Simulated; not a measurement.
**Cl2F3Ge with multiplicity 2: reaction (atom abstraction by a radical)**

Wanted: the energy profile along the reaction (atom abstraction by a radical), from relaxed end points and a band of images. Meant to form: F2–F6; to break: Ge1–F2. The start is a guess near the saddle point, from which both ends are pulled out.

All numbers below are computed with an electronic-structure code (UKS PBE0/def2-SVP).

### Step 1. The system as given

Bond lengths: Ge1–F2 1.930 Å, Ge1–F3 1.680 Å, Ge1–Cl4 2.218 Å, Ge1–Cl5 2.218 Å. Angles: F2–Ge1–F3 109.4°, F2–Ge1–Cl4 109.5°, F2–Ge1–Cl5 109.5°, F3–Ge1–Cl4 109.5°, F3–Ge1–Cl5 109.5°, Cl4–Ge1–Cl5 109.5°.

As a file:

```xyz
6

Ge    0.0000    0.0000    0.0000
F     0.0000    0.0000    1.9300
F     1.5842    0.0000   -0.5594
Cl   -1.0456    1.8115   -0.7393
Cl   -1.0456   -1.8115   -0.7393
F     0.0000    0.0000    3.3700
```

### Step 2. Pulling towards end A

Springs on the bonds that form and break draw the guess towards this end; the thresholds are loose.

input.yaml reads:

```yaml
crystal:
  periodic: [false, false, false]
  atoms:
    - { symbol: Ge, position_ang: [0.0, 0.0, 0.0] }
    - { symbol: F, position_ang: [0.0, 0.0, 1.93] }
    - { symbol: F, position_ang: [1.5842, 0.0, -0.5594] }
    - { symbol: Cl, position_ang: [-1.0456, 1.8115, -0.7393] }
    - { symbol: Cl, position_ang: [-1.0456, -1.8115, -0.7393] }
    - { symbol: F, position_ang: [0.0, 0.0, 3.37] }
magnetization:
  spin_polarized: true
  initial_magnetization: 1
basis:
  gaussian: { orbitals: def2-SVP }
hamiltonian:
  xc: pbe0
relax:
  f_tol: 0.15
  max_steps: 25
  restrain:
    - { distance: [1, 5], at: 2.34, k: 30.0 }
    - { distance: [0, 1], at: 1.68, k: 30.0 }
output:
  orbitals: {}
```

Launch:

```sh
$ dft run input.yaml --threads 4 --pin off --max-ram 5120MiB --backend cpu --events-out ev --progress --plain --runs-dir out
```

What it wrote:

```text
Warning: RAYON_NUM_THREADS=4 ignored (pool sized by the plan → 4); use --threads N
The last accepted step is kept in <dir> (removed where the run ends without a failure and the disk answers)
Engine: dft, aarch64-unknown-linux-gnu
Functional definition: PBE0
  parameter a = 0.25
  parameter kappa = 0.804
  parameter beta = 0.06672455060314922
  exchange = (1 - a)*pbe_x(kappa = kappa, mu = beta*pi^2/3) + a*exact_x
  correlation = pbe_c(beta = beta)
1089 factors; integrals over basis functions are off by at most 3.8e-4 eV
mean field evaluation 1: about -89664.2097 eV, gradient 3.0e1 eV
mean field evaluation 2: about -89656.7795 eV, gradient 5.6e1 eV
mean field evaluation 4: about -89667.6609 eV, gradient 2.7e0 eV
mean field evaluation 8: about -89667.7321 eV, gradient 2.8e-1 eV
mean field evaluation 16: about -89667.7325 eV, gradient 1.8e-4 eV
mean field -89667.73250199 eV, -3295.2283904759 hartree, gradient 3.3e-5 eV, S^2 0.761340; 0 other end points of the search recorded, 0 dependent functions left out
the calculation of the forces begins
reference -89667.73252181 eV, -3295.2283912043 hartree; 47, 46 occupied and 63, 64 virtual orbitals, 1089 factors
relax step   1: F+E_penalty+E_count = -89667.73250199 eV  Δ(F+E_penalty+E_count) = +0.000e0 eV  max|allowed force component| = 1.035e1 eV/Å  E_restraint = 13.08750000 eV  max|allowed force component, restraints' pulls added| = 4.485e1 eV/Å  Δτ_max = 0.0000 Å  (38 SCF iters, accepted)
  distance F 1 - F 5 = 1.4400 Å
  distance Ge 0 - F 1 = 1.9300 Å
these checks for a lower state are left out or cut short: starts, cluster_reference, orbital_swaps, neighbouring_geometries, increment
1091 factors; integrals over basis functions are off by at most 3.6e-4 eV
mean field -89670.22701429 eV, -3295.3200621122 hartree, gradient 1.5e-5 eV, S^2 0.751581; 0 other end points of the search recorded, 0 dependent functions left out
the calculation of the forces begins
reference -89670.22703395 eV, -3295.3200628349 hartree; 47, 46 occupied and 63, 64 virtual orbitals, 1091 factors
relax step   2: F+E_penalty+E_count = -89670.22701429 eV  Δ(F+E_penalty+E_count) = -2.495e0 eV  max|allowed force component| = 3.457e0 eV/Å  E_restraint = 4.15810313 eV  max|allowed force component, restraints' pulls added| = 2.188e1 eV/Å  Δτ_max = 0.1959 Å  (67 SCF iters, accepted)
  distance F 1 - F 5 = 1.8224 Å
  distance Ge 0 - F 1 = 1.7766 Å
these checks for a lower state are left out or cut short: starts, cluster_reference, orbital_swaps, neighbouring_geometries, increment
1091 factors; integrals over basis functions are off by at most 5.5e-4 eV
mean field evaluation 32: about -89670.5365 eV, gradient 5.4e-1 eV
mean field -89670.56089948 eV, -3295.3323321666 hartree, gradient 5.5e-6 eV, S^2 0.751151; 0 other end points of the search recorded, 0 dependent functions left out
the calculation of the forces begins
reference -89670.56091902 eV, -3295.3323328847 hartree; 47, 46 occupied and 63, 64 virtual orbitals, 1091 factors
relax step   3: F+E_penalty+E_count = -89670.56089948 eV  Δ(F+E_penalty+E_count) = -3.339e-1 eV  max|allowed force component| = 2.853e0 eV/Å  E_restraint = 0.33712449 eV  max|allowed force component, restraints' pulls added| = 4.587e0 eV/Å  Δτ_max = 0.1950 Å  (69 SCF iters, accepted)
  distance F 1 - F 5 = 2.1962 Å
  distance Ge 0 - F 1 = 1.6377 Å
these checks for a lower state are left out or cut short: starts, cluster_reference, orbital_swaps, neighbouring_geometries, increment
1091 factors; integrals over basis functions are off by at most 4.9e-4 eV
mean field -89670.69475410 eV, -3295.3372512331 hartree, gradient 3.1e-6 eV, S^2 0.751112; 0 other end points of the search recorded, 0 dependent functions left out
the calculation of the forces begins
reference -89670.69477361 eV, -3295.3372519502 hartree; 47, 46 occupied and 63, 64 virtual orbitals, 1091 factors
relax step   4: F+E_penalty+E_count = -89670.69475410 eV  Δ(F+E_penalty+E_count) = -1.339e-1 eV  max|allowed force component| = 7.023e-1 eV/Å  E_restraint = 0.00405225 eV  max|allowed force component, restraints' pulls added| = 2.096e-1 eV/Å  Δτ_max = 0.1784 Å  (76 SCF iters, accepted)
  distance F 1 - F 5 = 2.3398 Å
  distance Ge 0 - F 1 = 1.6964 Å
these checks for a lower state are left out or cut short: starts, cluster_reference, orbital_swaps, neighbouring_geometries, increment
1091 factors; integrals over basis functions are off by at most 4.9e-4 eV
mean field evaluation 64: about -89670.6777 eV, gradient 6.9e-3 eV
mean field -89670.69684941 eV, -3295.3373282344 hartree, gradient 4.0e-7 eV, S^2 0.751112; 0 other end points of the search recorded, 0 dependent functions left out
the calculation of the forces begins
reference -89670.69686893 eV, -3295.3373289517 hartree; 47, 46 occupied and 63, 64 virtual orbitals, 1091 factors
relax step   5: F+E_penalty+E_count = -89670.69684941 eV  Δ(F+E_penalty+E_count) = -2.095e-3 eV  max|allowed force component| = 4.696e-1 eV/Å  E_restraint = 0.00556412 eV  max|allowed force component, restraints' pulls added| = 1.034e-1 eV/Å  Δτ_max = 0.0200 Å  (108 SCF iters, accepted)
  distance F 1 - F 5 = 2.3424 Å
  distance Ge 0 - F 1 = 1.6991 Å
1091 factors; integrals over basis functions are off by at most 4.9e-4 eV
mean field evaluation 96: about -89670.6955 eV, gradient 5.6e-1 eV
mean field evaluation 128: about -89670.5711 eV, gradient 2.3e-3 eV
mean field -89670.69684941 eV, -3295.3373282344 hartree, gradient 4.0e-7 eV, S^2 0.751112; 6 other end points of the search recorded, 0 dependent functions left out
the calculation of the forces begins
reference -89670.69686893 eV, -3295.3373289517 hartree; 47, 46 occupied and 63, 64 virtual orbitals, 1091 factors
Total energy: -89670.69686893 eV, -3295.3373289517 hartree
Atom 0 at    -0.058938    -0.000000    -0.108943 Å, force    -0.048931     0.000000    -0.469598 eV/Å
Atom 1 at    -0.013924    -0.000000     1.589567 Å, force     0.020897    -0.000000     0.463970 eV/Å
Atom 2 at     1.573747     0.000000    -0.616349 Å, force     0.012922     0.000000    -0.026340 eV/Å
Atom 3 at    -1.009680     1.761272    -0.767067 Å, force     0.007355    -0.018014    -0.019954 eV/Å
Atom 4 at    -1.009680    -1.761272    -0.767067 Å, force     0.007355     0.018014    -0.019954 eV/Å
Atom 5 at     0.011475    -0.000000     3.931859 Å, force     0.000402    -0.000000     0.071875 eV/Å
Dipole moment:    -0.204966    -0.000000    -0.203290 e Å
```

Wall time 38 s (4 threads of Arm Neoverse V2, shared host); peak memory 0.48 GiB.

The steps of the relaxation:

```
step  energy from step 1 (eV)  largest force component (eV/Å)
   1                   0.0000                         10.3497
   2                  -2.4945                          3.4575
   3                  -2.8284                          2.8534
   4                  -2.9623                          0.7023
   5                  -2.9643                          0.4696
```

Step 1 is the start. Energies and forces in the table leave out the springs, which the log lists apart; the run stops on the force with the springs' pull added.

After: Bond lengths: Ge1–F2 1.699 Å, Ge1–F3 1.710 Å, Ge1–Cl4 2.107 Å, Ge1–Cl5 2.107 Å. Angles: F2–Ge1–F3 105.7°, F2–Ge1–Cl4 108.9°, F2–Ge1–Cl5 108.9°, F3–Ge1–Cl4 109.8°, F3–Ge1–Cl5 109.8°, Cl4–Ge1–Cl5 113.4°.

### Step 3. Relaxing end A

It starts where the restrained run ended.

input.yaml reads:

```yaml
crystal:
  periodic: [false, false, false]
  atoms:
    - { symbol: Ge, position_ang: [-0.058938, 0.0, -0.108943] }
    - { symbol: F, position_ang: [-0.013924, 0.0, 1.589567] }
    - { symbol: F, position_ang: [1.573747, 0.0, -0.616349] }
    - { symbol: Cl, position_ang: [-1.00968, 1.761272, -0.767067] }
    - { symbol: Cl, position_ang: [-1.00968, -1.761272, -0.767067] }
    - { symbol: F, position_ang: [0.011475, 0.0, 3.931859] }
magnetization:
  spin_polarized: true
  initial_magnetization: 1
basis:
  gaussian: { orbitals: def2-SVP }
hamiltonian:
  xc: pbe0
relax:
  f_tol: 0.03
  max_steps: 50
output:
  orbitals: {}
```

Launch:

```sh
$ dft run input.yaml --threads 4 --pin off --max-ram 5120MiB --backend cpu --events-out ev --progress --plain --runs-dir out
```

What it wrote, shortened:

```text
Warning: RAYON_NUM_THREADS=4 ignored (pool sized by the plan → 4); use --threads N
[...]
[... 1 set-up line as earlier in the session ...]
[...]
1085 factors; integrals over basis functions are off by at most 2.7e-4 eV
[...]
mean field -89670.69684606 eV, -3295.3373281114 hartree, gradient 5.1e-6 eV, S^2 0.751112; 5 other end points of the search recorded, 0 dependent functions left out
[...]
Atom 1 at     0.008874    -0.000000     1.584315 Å, force    -0.000636     0.000000     0.018601 eV/Å
Atom 2 at     1.570113    -0.000000    -0.654734 Å, force    -0.000350     0.000000    -0.004121 eV/Å
Atom 3 at    -1.012649     1.757020    -0.787142 Å, force    -0.002281     0.003507    -0.000999 eV/Å
Atom 4 at    -1.012649    -1.757020    -0.787142 Å, force    -0.002281    -0.003507    -0.000999 eV/Å
Atom 5 at    -0.003682     0.000000     4.034522 Å, force    -0.001298    -0.000000     0.005057 eV/Å
Dipole moment:    -0.209360    -0.000000    -0.195675 e Å
```

Wall time 50 s (4 threads of Arm Neoverse V2, shared host); peak memory 0.52 GiB.

Relaxation path:

```
step  energy from step 1 (eV)  largest force component (eV/Å)
   1                   0.0000                          0.4704
   2                  -0.0053                          0.2403
   3                  -0.0078                          0.0316
   4                  -0.0081                          0.0186
```

Step 1 is the start.

After: Bond lengths: Ge1–F2 1.713 Å, Ge1–F3 1.710 Å, Ge1–Cl4 2.106 Å, Ge1–Cl5 2.106 Å. Angles: F2–Ge1–F3 105.7°, F2–Ge1–Cl4 109.3°, F2–Ge1–Cl5 109.3°, F3–Ge1–Cl4 109.6°, F3–Ge1–Cl5 109.6°, Cl4–Ge1–Cl5 113.1°.

### Step 4. A restrained relaxation towards end B

Springs on the bonds that form and break draw the guess towards this end; the thresholds are loose.

input.yaml reads:

```yaml
crystal:
  periodic: [false, false, false]
  atoms:
    - { symbol: Ge, position_ang: [0.0, 0.0, 0.0] }
    - { symbol: F, position_ang: [0.0, 0.0, 1.93] }
    - { symbol: F, position_ang: [1.5842, 0.0, -0.5594] }
    - { symbol: Cl, position_ang: [-1.0456, 1.8115, -0.7393] }
    - { symbol: Cl, position_ang: [-1.0456, -1.8115, -0.7393] }
    - { symbol: F, position_ang: [0.0, 0.0, 3.37] }
magnetization:
  spin_polarized: true
  initial_magnetization: 1
basis:
  gaussian: { orbitals: def2-SVP }
hamiltonian:
  xc: pbe0
relax:
  f_tol: 0.15
  max_steps: 25
  restrain:
    - { distance: [1, 5], at: 1.14, k: 30.0 }
    - { distance: [0, 1], at: 2.88, k: 30.0 }
```

Launch:

```sh
$ dft run input.yaml --threads 4 --pin off --max-ram 5120MiB --backend cpu --events-out ev --progress --plain --runs-dir out
```

What it wrote:

```text
Warning: RAYON_NUM_THREADS=4 ignored (pool sized by the plan → 4); use --threads N
[... 8 set-up lines as earlier in the session ...]
1089 factors; integrals over basis functions are off by at most 3.8e-4 eV
mean field evaluation 1: about -89664.2097 eV, gradient 3.0e1 eV
mean field evaluation 2: about -89656.7795 eV, gradient 5.6e1 eV
mean field evaluation 4: about -89667.6609 eV, gradient 2.7e0 eV
mean field evaluation 8: about -89667.7321 eV, gradient 2.8e-1 eV
mean field evaluation 16: about -89667.7325 eV, gradient 1.8e-4 eV
mean field -89667.73250199 eV, -3295.2283904759 hartree, gradient 3.3e-5 eV, S^2 0.761340; 0 other end points of the search recorded, 0 dependent functions left out
the calculation of the forces begins
reference -89667.73252181 eV, -3295.2283912043 hartree; 47, 46 occupied and 63, 64 virtual orbitals, 1089 factors
relax step   1: F+E_penalty+E_count = -89667.73250199 eV  Δ(F+E_penalty+E_count) = +0.000e0 eV  max|allowed force component| = 1.035e1 eV/Å  E_restraint = 14.88750000 eV  max|allowed force component, restraints' pulls added| = 2.831e1 eV/Å  Δτ_max = 0.0000 Å  (38 SCF iters, accepted)
  distance F 1 - F 5 = 1.4400 Å
  distance Ge 0 - F 1 = 1.9300 Å
these checks for a lower state are left out or cut short: starts, cluster_reference, orbital_swaps, neighbouring_geometries, increment
1089 factors; integrals over basis functions are off by at most 2.8e-4 eV
mean field -89667.18788259 eV, -3295.2083760823 hartree, gradient 2.4e-5 eV, S^2 0.764213; 0 other end points of the search recorded, 0 dependent functions left out
the calculation of the forces begins
reference -89667.18790291 eV, -3295.2083768292 hartree; 47, 46 occupied and 63, 64 virtual orbitals, 1089 factors
relax step   2: F+E_penalty+E_count = -89667.18788259 eV  Δ(F+E_penalty+E_count) = +5.446e-1 eV  max|allowed force component| = 6.448e0 eV/Å  E_restraint = 6.94355742 eV  max|allowed force component, restraints' pulls added| = 2.021e1 eV/Å  Δτ_max = 0.1955 Å  (46 SCF iters, accepted)
  distance F 1 - F 5 = 1.3996 Å
  distance Ge 0 - F 1 = 2.2511 Å
these checks for a lower state are left out or cut short: starts, cluster_reference, orbital_swaps, neighbouring_geometries, increment
1091 factors; integrals over basis functions are off by at most 2.8e-4 eV
mean field evaluation 32: about -89665.9708 eV, gradient 1.7e0 eV
mean field -89666.06450646 eV, -3295.1670927709 hartree, gradient 2.6e-5 eV, S^2 0.753207; 0 other end points of the search recorded, 0 dependent functions left out
the calculation of the forces begins
reference -89666.06452720 eV, -3295.1670935332 hartree; 47, 46 occupied and 63, 64 virtual orbitals, 1091 factors
relax step   3: F+E_penalty+E_count = -89666.06450646 eV  Δ(F+E_penalty+E_count) = +1.123e0 eV  max|allowed force component| = 8.335e0 eV/Å  E_restraint = 1.16256270 eV  max|allowed force component, restraints' pulls added| = 5.119e0 eV/Å  Δτ_max = 0.1946 Å  (44 SCF iters, accepted)
  distance F 1 - F 5 = 1.2574 Å
  distance Ge 0 - F 1 = 2.6276 Å
these checks for a lower state are left out or cut short: starts, cluster_reference, orbital_swaps, neighbouring_geometries, increment
1089 factors; integrals over basis functions are off by at most 5.8e-4 eV
mean field -89666.54594404 eV, -3295.1847852758 hartree, gradient 1.8e-5 eV, S^2 0.753706; 0 other end points of the search recorded, 0 dependent functions left out
the calculation of the forces begins
reference -89666.54596481 eV, -3295.1847860390 hartree; 47, 46 occupied and 63, 64 virtual orbitals, 1089 factors
relax step   4: F+E_penalty+E_count = -89666.54594404 eV  Δ(F+E_penalty+E_count) = -4.814e-1 eV  max|allowed force component| = 5.137e0 eV/Å  E_restraint = 0.40769025 eV  max|allowed force component, restraints' pulls added| = 1.389e0 eV/Å  Δτ_max = 0.1944 Å  (39 SCF iters, accepted)
  distance F 1 - F 5 = 1.2930 Å
  distance Ge 0 - F 1 = 2.8187 Å
these checks for a lower state are left out or cut short: starts, cluster_reference, orbital_swaps, neighbouring_geometries, increment
1089 factors; integrals over basis functions are off by at most 6.0e-4 eV
mean field -89666.79647553 eV, -3295.1939921381 hartree, gradient 1.3e-5 eV, S^2 0.753346; 0 other end points of the search recorded, 0 dependent functions left out
the calculation of the forces begins
reference -89666.79649647 eV, -3295.1939929076 hartree; 47, 46 occupied and 63, 64 virtual orbitals, 1089 factors
relax step   5: F+E_penalty+E_count = -89666.79647553 eV  Δ(F+E_penalty+E_count) = -2.505e-1 eV  max|allowed force component| = 5.183e0 eV/Å  E_restraint = 0.33446106 eV  max|allowed force component, restraints' pulls added| = 7.259e-1 eV/Å  Δτ_max = 0.1943 Å  (40 SCF iters, accepted)
  distance F 1 - F 5 = 1.2887 Å
  distance Ge 0 - F 1 = 2.8669 Å
these checks for a lower state are left out or cut short: starts, cluster_reference, orbital_swaps, neighbouring_geometries, increment
1089 factors; integrals over basis functions are off by at most 5.9e-4 eV
mean field -89666.83495910 eV, -3295.1954063832 hartree, gradient 2.5e-5 eV, S^2 0.753236; 0 other end points of the search recorded, 0 dependent functions left out
the calculation of the forces begins
reference -89666.83498003 eV, -3295.1954071525 hartree; 47, 46 occupied and 63, 64 virtual orbitals, 1089 factors
relax step   6: F+E_penalty+E_count = -89666.83495910 eV  Δ(F+E_penalty+E_count) = -3.848e-2 eV  max|allowed force component| = 5.009e0 eV/Å  E_restraint = 0.34431043 eV  max|allowed force component, restraints' pulls added| = 4.761e-1 eV/Å  Δτ_max = 0.0298 Å  (38 SCF iters, accepted)
  distance F 1 - F 5 = 1.2912 Å
  distance Ge 0 - F 1 = 2.8707 Å
these checks for a lower state are left out or cut short: starts, cluster_reference, orbital_swaps, neighbouring_geometries, increment
1089 factors; integrals over basis functions are off by at most 5.6e-4 eV
mean field evaluation 64: about -89666.7149 eV, gradient 5.0e0 eV
mean field -89666.89443464 eV, -3295.1975920690 hartree, gradient 1.0e-5 eV, S^2 0.753097; 0 other end points of the search recorded, 0 dependent functions left out
the calculation of the forces begins
reference -89666.89445555 eV, -3295.1975928374 hartree; 47, 46 occupied and 63, 64 virtual orbitals, 1089 factors
relax step   7: F+E_penalty+E_count = -89666.89443464 eV  Δ(F+E_penalty+E_count) = -5.948e-2 eV  max|allowed force component| = 4.509e0 eV/Å  E_restraint = 0.37579898 eV  max|allowed force component, restraints' pulls added| = 2.361e-1 eV/Å  Δτ_max = 0.0780 Å  (39 SCF iters, accepted)
  distance F 1 - F 5 = 1.2983 Å
  distance Ge 0 - F 1 = 2.8827 Å
these checks for a lower state are left out or cut short: starts, cluster_reference, orbital_swaps, neighbouring_geometries, increment
1089 factors; integrals over basis functions are off by at most 5.7e-4 eV
mean field -89666.88546948 eV, -3295.1972626056 hartree, gradient 1.8e-5 eV, S^2 0.753109; 0 other end points of the search recorded, 0 dependent functions left out
the calculation of the forces begins
reference -89666.88549037 eV, -3295.1972633733 hartree; 47, 46 occupied and 63, 64 virtual orbitals, 1089 factors
relax step   8: F+E_penalty+E_count = -89666.88546948 eV  Δ(F+E_penalty+E_count) = +8.965e-3 eV  max|allowed force component| = 4.645e0 eV/Å  E_restraint = 0.36601441 eV  max|allowed force component, restraints' pulls added| = 4.082e-2 eV/Å  Δτ_max = 0.0215 Å  (37 SCF iters, accepted)
  distance F 1 - F 5 = 1.2962 Å
  distance Ge 0 - F 1 = 2.8826 Å
1089 factors; integrals over basis functions are off by at most 5.7e-4 eV
mean field evaluation 96: about -89666.8855 eV, gradient 4.9e-4 eV
mean field -89666.88546948 eV, -3295.1972626056 hartree, gradient 1.8e-5 eV, S^2 0.753109; 1 other end points of the search recorded, 0 dependent functions left out
the calculation of the forces begins
reference -89666.88549037 eV, -3295.1972633733 hartree; 47, 46 occupied and 63, 64 virtual orbitals, 1089 factors
Total energy: -89666.88549037 eV, -3295.1972633733 hartree
Atom 0 at    -0.032704    -0.000000    -0.274479 Å, force    -0.012086     0.000000    -0.055776 eV/Å
Atom 1 at    -0.006286     0.000001     2.608033 Å, force    -0.024391     0.000000    -4.572150 eV/Å
Atom 2 at     1.567102    -0.000000    -0.949161 Å, force    -0.000312     0.000000    -0.003461 eV/Å
Atom 3 at    -1.018238     1.771860    -1.013295 Å, force     0.003928     0.002186    -0.006641 eV/Å
Atom 4 at    -1.018238    -1.771860    -1.013295 Å, force     0.003928    -0.002186    -0.006641 eV/Å
Atom 5 at     0.001364    -0.000001     3.904196 Å, force     0.028933    -0.000000     4.644670 eV/Å
Dipole moment:    -0.109515    -0.000000     0.328710 e Å
```

Wall time 26 s (4 threads of Arm Neoverse V2, shared host); peak memory 0.42 GiB.

Relaxation path:

```
step  energy from step 1 (eV)  largest force component (eV/Å)
   1                   0.0000                         10.3497
   2                   0.5446                          6.4485
   3                   1.6680                          8.3351
   4                   1.1866                          5.1369
   5                   0.9360                          5.1827
   6                   0.8975                          5.0086
   7                   0.8381                          4.5090
   8                   0.8470                          4.6447
```

Step 1 is the start. Energies and forces in the table leave out the springs, which the log lists apart; the run stops on the force with the springs' pull added.

After: Bond lengths: Ge1–F3 1.736 Å, Ge1–Cl4 2.158 Å, Ge1–Cl5 2.158 Å, F2–F6 1.296 Å. Angles: F3–Ge1–Cl4 106.7°, F3–Ge1–Cl5 106.7°, Cl4–Ge1–Cl5 110.4°.

Pairs that crossed the distance rule for bonds on the way: came closer F2–F6; moved apart Ge1–F2.

(Continued in part 2 of 4.)
